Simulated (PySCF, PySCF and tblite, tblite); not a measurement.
# C₅H₇NSe: a path driven as rotation about a bond, and NMR exchange

How fast is rotation about a bond in C₅H₇NSe (`Cc1ccc(N)[se]1`), and when do the exchanging lines merge?

Programs: PySCF 2.14.0 with density-fitted response routines of our own, and tblite 0.8.0. All values are computed, except where a source is named. Atoms count from 0 throughout.

## Step 1: The molecule as given

14 atoms, charge 0, multiplicity 1; geometry from: force field or distance geometry start.

Bonds of the start (Å): C0–C1 1.50, C0–H7 1.10, C0–H8 1.11, C0–H9 1.10, C1–C2 1.37, C1–Se6 1.83, C2–C3 1.31, C2–H10 1.14, C3–C4 1.37, C3–H11 1.13, C4–N5 1.44, C4–Se6 2.03, N5–H12 1.04, N5–H13 1.04.

## Step 2: GFN2-xTB relaxation, start minimum

What the job is given:

```
{"job": {"xc": "GFN2-xTB", "basis": "xTB", "kind": "relax"}, "charge": 0, "multiplicity": 1}
C     -2.638000     0.234200     0.245300
C     -1.142400     0.177700     0.160700
C     -0.398700    -0.656700    -0.629500
C      0.913300    -0.613300    -0.622800
C      1.581800     0.235800     0.214400
N      3.001200     0.404000     0.352000
Se     0.044700     1.186600     1.129600
H     -2.967700    -0.745400     0.612300
H     -2.895000     1.019400     0.984800
H     -3.069200     0.539900    -0.717500
H     -0.974900    -1.364600    -1.313500
H      1.528300    -1.305100    -1.274900
H      3.485900     1.288900     0.088200
H      3.530000    -0.401800     0.748900
```

Command:

```
$ OMP_NUM_THREADS=1 python ens_run.py task.json out
```

One launch serves the whole session.

Log:

```text
step      E/eV     max force
  0    -552.27649    6.349
  1    -552.71559    2.634
  2    -552.85786    1.027
  3    -552.94832    0.760
  4    -552.98554    0.752
  5    -553.02102    0.410
  6    -553.03364    0.350
  7    -553.05100    0.391
  8    -553.06709    0.402
  9    -553.08405    0.385
 10    -553.09910    0.367
 11    -553.11447    0.441
 12    -553.13293    0.529
 13    -553.15214    0.382
 14    -553.16742    0.306
 15    -553.17869    0.269
 16    -553.18525    0.331
 17    -553.19197    0.223
 18    -553.19998    0.307
 19    -553.20747    0.341
 20    -553.21428    0.278
 21    -553.22084    0.179
 22    -553.22615    0.194
 23    -553.23118    0.178
 24    -553.23618    0.229
 25    -553.24037    0.177
 26    -553.24377    0.157
 27    -553.24704    0.264
 28    -553.25166    0.199
 29    -553.25859    0.228
 30    -553.26648    0.228
 31    -553.27161    0.205
 32    -553.27775    0.299
 33    -553.28573    0.366
 34    -553.29301    0.303
 35    -553.30098    0.178
 36    -553.30382    0.174
 37    -553.30927    0.486
 38    -553.31084    0.347
 39    -553.31485    0.144
 40    -553.31633    0.147
 41    -553.31846    0.235
 42    -553.32026    0.143
 43    -553.32177    0.103
 44    -553.32298    0.081
 45    -553.32359    0.054
 46    -553.32398    0.046
 47    -553.32428    0.050
 48    -553.32455    0.044
 49    -553.32481    0.052
 50    -553.32509    0.047
 51    -553.32531    0.040
 52    -553.32542    0.021
 53    -553.32548    0.024
 54    -553.32552    0.019
 55    -553.32556    0.016
 56    -553.32559    0.015
 57    -553.32563    0.019
 58    -553.32567    0.016
 59    -553.32570    0.010
 60    -553.32571    0.006
 61    -553.32572    0.007
 62    -553.32572    0.008
 63    -553.32573    0.006
 64    -553.32574    0.005
 65    -553.32574    0.006
 66    -553.32575    0.006
 67    -553.32575    0.006
 68    -553.32576    0.006
 69    -553.32577    0.005
 70    -553.32577    0.005
 71    -553.32578    0.005
 72    -553.32578    0.005
 73    -553.32578    0.005
 74    -553.32579    0.004
 75    -553.32579    0.004
 76    -553.32579    0.004
 77    -553.32579    0.004
 78    -553.32580    0.004
 79    -553.32580    0.004
 80    -553.32580    0.005
 81    -553.32580    0.006
 82    -553.32581    0.006
 83    -553.32582    0.008
 84    -553.32583    0.008
 85    -553.32583    0.005
 86    -553.32584    0.005
 87    -553.32584    0.005
 88    -553.32585    0.006
 89    -553.32586    0.006
 90    -553.32586    0.007
 91    -553.32587    0.008
 92    -553.32588    0.011
 93    -553.32591    0.013
 94    -553.32595    0.019
 95    -553.32601    0.029
 96    -553.32612    0.041
 97    -553.32630    0.055
 98    -553.32662    0.066
 99    -553.32700    0.081
100    -553.29846    0.770
101    -553.32759    0.049
102    -553.32785    0.037
103    -553.32865    0.049
104    -553.32895    0.077
105    -553.32937    0.148
106    -553.32986    0.072
107    -553.33028    0.046
108    -553.33087    0.078
109    -553.33139    0.083
110    -553.33218    0.076
111    -553.33312    0.049
112    -553.31823    0.591
113    -553.33380    0.066
114    -553.33421    0.043
115    -553.33510    0.109
116    -553.33556    0.045
117    -553.33596    0.033
118    -553.33636    0.110
119    -553.33676    0.034
120    -553.33704    0.033
121    -553.33706    0.132
122    -553.33754    0.029
123    -553.33767    0.031
124    -553.33771    0.091
125    -553.33793    0.025
126    -553.33804    0.021
127    -553.33838    0.037
128    -553.33847    0.026
129    -553.33858    0.025
130    -553.33868    0.018
131    -553.33872    0.017
132    -553.33875    0.021
133    -553.33879    0.015
134    -553.33882    0.012
135    -553.33886    0.015
136    -553.33889    0.012
137    -553.33893    0.011
138    -553.33895    0.010
139    -553.33896    0.009
140    -553.33897    0.007
141    -553.33899    0.008
142    -553.33899    0.005
143    -553.33900    0.005
144    -553.33900    0.004
145    -553.33901    0.003
```

Gain 1.063 eV; displacement 0.55 Å root mean square.

## Step 3: Relaxed scan, rotation

What the job is given:

```
{"job": {"xc": "GFN2-xTB", "basis": "xTB", "coordinate": [["t", [3, 4, 5, 12], 0.25], ["t", [3, 4, 5, 13], 0.25], ["t", [6, 4, 5, 12], 0.25], ["t", [6, 4, 5, 13], 0.25]], "kind": "drive"}, "charge": 0, "multiplicity": 1}
C     -2.539041     0.294022     0.286403
C     -1.070189     0.110172     0.112409
C     -0.428477    -0.691733    -0.766534
C      0.991965    -0.684658    -0.708307
C      1.520761     0.131886     0.238866
N      2.852370     0.265036     0.590501
Se     0.172717     1.021884     1.216769
H     -2.869499    -0.101463     1.247895
H     -2.805785     1.350575     0.249677
H     -3.071900    -0.229654    -0.504501
H     -0.961016    -1.296140    -1.482849
H      1.601332    -1.278936    -1.368447
H      3.106193     1.160340     0.982878
H      3.499891    -0.051804    -0.116924
```

Log:

```text
point  coordinate     E/eV
  0      8.900     -553.32823
  1     23.800     -553.30164
  2     38.800     -553.26928
  3     53.800     -553.23469
  4     68.900     -553.20647
  5     84.000     -553.19142
  6     99.200     -553.19382
  7    114.300     -553.21270
  8    129.400     -553.24211
  9    144.400     -553.27601
 10    159.300     -553.30613
 11    174.200     -553.32756
```

The highest point is number 5, 3.2 kcal/mol above the first.

## Step 4: Nudged elastic band, leg 1

Changed since step 3:

```diff
@@ -1,2 +1,2 @@
-{"job": {"xc": "GFN2-xTB", "basis": "xTB", "coordinate": [["t", [3, 4, 5, 12], 0.25], ["t", [3, 4, 5, 13], 0.25], ["t", [6, 4, 5, 12], 0.25], ["t", [6, 4, 5, 13], 0.25]], "kind": "drive"}, "charge": 0, "multiplicity": 1}
+{"job": {"xc": "GFN2-xTB", "basis": "xTB", "kind": "neb"}, "charge": 0, "multiplicity": 1}
 C     -2.539041     0.294022     0.286403
```

Log:

```text
image   E - E0 / eV
  0       0.0000
  1       0.0563
  2       0.1313
  3       0.1400
  4       0.0688
  5       0.0103
  6       0.0000
```

The highest point is number 3, 3.2 kcal/mol above the first.

## Step 5: Saddle search, leg 1

What the job is given:

```
{"job": {"xc": "GFN2-xTB", "basis": "xTB", "kind": "saddle"}, "charge": 0, "multiplicity": 1}
C     -2.517276     0.357252     0.247241
C     -1.054647     0.142133     0.062752
C     -0.447916    -0.821156    -0.669187
C      0.972180    -0.819080    -0.654091
C      1.556511     0.149652     0.087865
N      2.927300     0.325126     0.258222
Se     0.204516     1.243467     0.927081
H     -2.837435    -0.021067     1.219837
H     -2.765076     1.417653     0.202664
H     -3.075757    -0.168961    -0.524291
H     -1.006574    -1.537249    -1.249040
H      1.557324    -1.538793    -1.199668
H      3.267077    -0.017233     1.150474
H      3.219773     1.288257     0.140141
```

Log:

```text
step      E/eV     max force
  0    -553.19898   0.0413
  1    -553.19131   0.2444
  2    -553.19728   0.0529
  3    -553.19451   0.0527
  4    -553.18994   0.1675
  5    -553.19316   0.0327
  6    -553.19218   0.0328
  7    -553.19146   0.0510
  8    -553.19127   0.0587
  9    -553.19170   0.0545
 10    -553.19088   0.1747
 11    -553.19181   0.0267
 12    -553.19205   0.0161
 13    -553.19227   0.0364
 14    -553.19218   0.0037
lowest wavenumbers (cm-1): -205.3 61.1 126.7 236.4 299.0 310.8
```

Point group C1; 1 imaginary mode, 205i cm⁻¹, carried by H12, H13. Steps downhill from it reached both ends.

## Step 6: Saddle search, other pyramid

What the job is given:

```
{"job": {"xc": "GFN2-xTB", "basis": "xTB", "kind": "saddle"}, "charge": 0, "multiplicity": 1}
C     -2.517633     0.348506     0.257311
C     -1.054132     0.127830     0.083238
C     -0.448942    -0.792110    -0.703104
C      0.971284    -0.800380    -0.678960
C      1.557165     0.112680     0.127054
N      2.929794     0.279447     0.301402
Se     0.204605     1.170370     1.017751
H     -2.831047     0.076935     1.266161
H     -2.773486     1.396163     0.099325
H     -3.072293    -0.259828    -0.453828
H     -1.009007    -1.480014    -1.314960
H      1.556805    -1.487929    -1.264450
H      3.408282     0.538285    -0.554723
H      3.380355    -0.539736     0.694953
```

Log:

```text
step      E/eV     max force
  0    -553.09965   0.6923
  1    -553.15478   0.1178
  2    -553.15679   0.0726
  3    -553.15700   0.0171
  4    -553.15707   0.0141
  5    -553.15622   0.1640
  6    -553.15727   0.0223
  7    -553.15730   0.0494
  8    -553.15734   0.0055
  9    -553.15740   0.0135
 10    -553.15743   0.0135
 11    -553.15744   0.0020
lowest wavenumbers (cm-1): -278.3 60.3 129.6 238.1 297.9 303.6
```

Point group Cs; 1 imaginary mode, 278i cm⁻¹, carried by H13, H12. Steps downhill from it reached both ends.

## Step 7: Shieldings, start: PBE0/pcSseg-1

What the job is given:

```
{"job": {"kind": "nmr", "xc": "PBE0", "basis": "pcSseg-1", "pop": false}, "charge": 0, "multiplicity": 1}
C     -2.539041     0.294022     0.286403
C     -1.070189     0.110172     0.112409
C     -0.428477    -0.691733    -0.766534
C      0.991965    -0.684658    -0.708307
C      1.520761     0.131886     0.238866
N      2.852370     0.265036     0.590501
Se     0.172717     1.021884     1.216769
H     -2.869499    -0.101463     1.247895
H     -2.805785     1.350575     0.249677
H     -3.071900    -0.229654    -0.504501
H     -0.961016    -1.296140    -1.482849
H      1.601332    -1.278936    -1.368447
H      3.106193     1.160340     0.982878
H      3.499891    -0.051804    -0.116924
```

Log:

```text
coarse grid: 55656 points
cycle   1  E = -2650.0991632773  dE =  1.660e-01  |g| = 8.052e-01  |ddm| = 3.859e+00
cycle   2  E = -2650.0499086686  dE =  4.925e-02  |g| = 7.589e-01  |ddm| = 1.112e+00
cycle   3  E = -2650.1463866110  dE = -9.648e-02  |g| = 2.509e-01  |ddm| = 9.527e-01
cycle   4  E = -2650.1633162345  dE = -1.693e-02  |g| = 7.705e-02  |ddm| = 3.530e-01
cycle   5  E = -2650.1646180909  dE = -1.302e-03  |g| = 2.215e-02  |ddm| = 8.313e-02
cycle   6  E = -2650.1647431205  dE = -1.250e-04  |g| = 7.843e-03  |ddm| = 3.251e-02
cycle   7  E = -2650.1647585275  dE = -1.541e-05  |g| = 2.325e-03  |ddm| = 8.731e-03
cycle   8  E = -2650.1647598014  dE = -1.274e-06  |g| = 6.903e-04  |ddm| = 2.468e-03
final grid: 117712 points
cycle   9  E = -2650.1648023543  dE =  8.091e-08  |g| = 9.568e-04  |ddm| = 2.062e-03
cycle  10  E = -2650.1648020229  dE =  3.315e-07  |g| = 1.496e-03  |ddm| = 2.000e-03
cycle  11  E = -2650.1648025518  dE = -5.289e-07  |g| = 1.972e-04  |ddm| = 1.357e-03
cycle  12  E = -2650.1648025612  dE = -9.498e-09  |g| = 2.921e-05  |ddm| = 1.934e-04
cycle  13  E = -2650.1648025615  dE = -2.301e-10  |g| = 5.590e-06  |ddm| = 3.140e-05
converged SCF energy = -2650.1648025615

GIAO shielding tensors (ppm)
atom      isotropic    diamagn.    paramagn.     s11        s22        s33       span
  0 C      166.121     243.555     -77.435    151.848    156.335    190.178     38.330
  1 C       43.212     261.829    -218.618    -38.859     59.043    109.451    148.311
  2 C       56.043     251.001    -194.958    -20.922     60.992    128.060    148.983
  3 C       80.889     252.972    -172.083     22.551     85.855    134.262    111.711
  4 C       15.890     256.585    -240.695    -62.882     10.856     99.697    162.579
  5 N      192.454     314.696    -122.242    144.068    180.996    252.297    108.229
  6 Se    1220.083    2997.452   -1777.369    832.075   1299.683   1528.491    696.416
  7 H       29.043      27.462       1.581     23.823     27.452     35.854     12.031
  8 H       29.175      27.747       1.428     23.680     28.172     35.674     11.994
  9 H       29.292      28.221       1.070     24.779     27.533     35.563     10.784
 10 H       25.362      32.225      -6.863     22.724     24.720     28.643      5.919
 11 H       25.995      31.938      -5.942     22.795     25.828     29.363      6.568
 12 H       28.084      30.518      -2.435     20.215     28.021     36.015     15.799
 13 H       28.141      30.365      -2.224     21.355     25.984     37.083     15.728
```

Run time: 25 s. Hardware: 1 thread of Intel Xeon at 2.60GHz, shared host; peak memory 0.78 GiB.

Key values: HOMO -5.42 eV, LUMO -0.01 eV; dipole 1.38 D.

(Continued in part 2 of 2.)
